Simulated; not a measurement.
**Te3F2: one candidate structure**

Where does Te3F2 go from the start given, anti-corundum type (R-3c, No. 167)?

Computed with an electronic-structure code (DFT PBE, scalar-relativistic, plane waves, PAW, unless a step's input says otherwise).

**1. Starting point**

The structure is trigonal, space group R-3c (No. 167). Conventional cell: a = 6.766 Å, b = 6.766 Å, c = 18.473 Å, α = 90.00°, β = 90.00°, γ = 120.00°. Te (site symmetry 2) is surrounded by 4 F at 2.64 to 2.80 Å. F (site symmetry 3) is surrounded by 6 Te at 2.64 to 2.80 Å.

As a file:

```
CELL_PARAMETERS angstrom
3.38313 1.95325 6.15781
-3.38313 1.95325 6.15781
0.00000 -3.90650 6.15781
ATOMIC_POSITIONS crystal
Te 0.05625 0.44375 0.75000
Te 0.75000 0.05625 0.44375
Te 0.44375 0.75000 0.05625
Te 0.94375 0.55625 0.25000
Te 0.25000 0.94375 0.55625
Te 0.55625 0.25000 0.94375
F 0.85218 0.85218 0.85218
F 0.64782 0.64782 0.64782
F 0.14782 0.14782 0.14782
F 0.35218 0.35218 0.35218
```

**2. A first look at the start**

Contents of input.yaml:

```yaml
crystal:
  lattice:
    - [3.383130415, 1.9532512558, 6.157805402]
    - [-3.383130415, 1.9532512558, 6.157805402]
    - [0.0, -3.9065025117, 6.157805402]
  atoms:
    - { symbol: Te, position: [0.05625, 0.44375, 0.75] }
    - { symbol: Te, position: [0.75, 0.05625, 0.44375] }
    - { symbol: Te, position: [0.44375, 0.75, 0.05625] }
    - { symbol: Te, position: [0.94375, 0.55625, 0.25] }
    - { symbol: Te, position: [0.25, 0.94375, 0.55625] }
    - { symbol: Te, position: [0.55625, 0.25, 0.94375] }
    - { symbol: F, position: [0.85218, 0.85218, 0.85218] }
    - { symbol: F, position: [0.64782, 0.64782, 0.64782] }
    - { symbol: F, position: [0.14782, 0.14782, 0.14782] }
    - { symbol: F, position: [0.35218, 0.35218, 0.35218] }
basis:
  ecutwfc: 420
kpoints:
  mp_grid: { grid: [3, 3, 3] }
hamiltonian:
  xc: pbe
scf:
  occupations: { method: gaussian, width: 0.1 }
  lower_state_search: "off"
output:
  forces: true
  stress: true
  eigenvalues: true
```

The run is started by

```
$ dft run input.yaml --threads 1 --pin off --max-ram 2560MiB --backend cpu --events-out ev --progress --plain --runs-dir out
```

Log (excerpt; [...] marks lines left out):

```text
[...]
SCF converged after 8 iterations
Free energy (F): -45102.345415 eV
[...]
E sigma→0 (E₀):  -45102.298772 eV
Entropy (-TS):   -0.093286 eV (-9.329 meV/atom)
Fermi energy:    7.599355 eV
[...]
--- Forces (eV/Å), atoms counted from 1 ---
  atom   1  Te    -0.58331473     0.00000000     0.00000000
  atom   2  Te     0.29165737    -0.50516538    -0.00000000
  atom   3  Te     0.29165737     0.50516538     0.00000000
  atom   4  Te     0.58331473    -0.00000000     0.00000000
  atom   5  Te    -0.29165737     0.50516538     0.00000000
  atom   6  Te    -0.29165737    -0.50516538    -0.00000000
  atom   7  F     -0.00000000    -0.00000000     0.90629027
  atom   8  F      0.00000000     0.00000000    -0.90629027
[...]
--- Stress (GPa, compression-positive) ---
       -3.897972      -0.000000       0.000000
       -0.000000      -3.897972      -0.000000
        0.000000      -0.000000      -1.899993
  P = ⅓ Tr σ = -3.2320 GPa (-32.320 kbar)
--- Band table (eV; the first three rows and the last of 6) ---
[...]
```

Wall time 3.9 s (1 thread of Intel Xeon 6975P-C (Granite Rapids), shared host); peak memory 0.54 GiB.

Read-out: pressure -3.2 GPa, largest force 0.91 eV/Å, gap on this mesh none (metal). With stress or forces this large, a rough relaxation on a coarse mesh goes ahead of the careful one.

(Continued in part 2 of 4.)
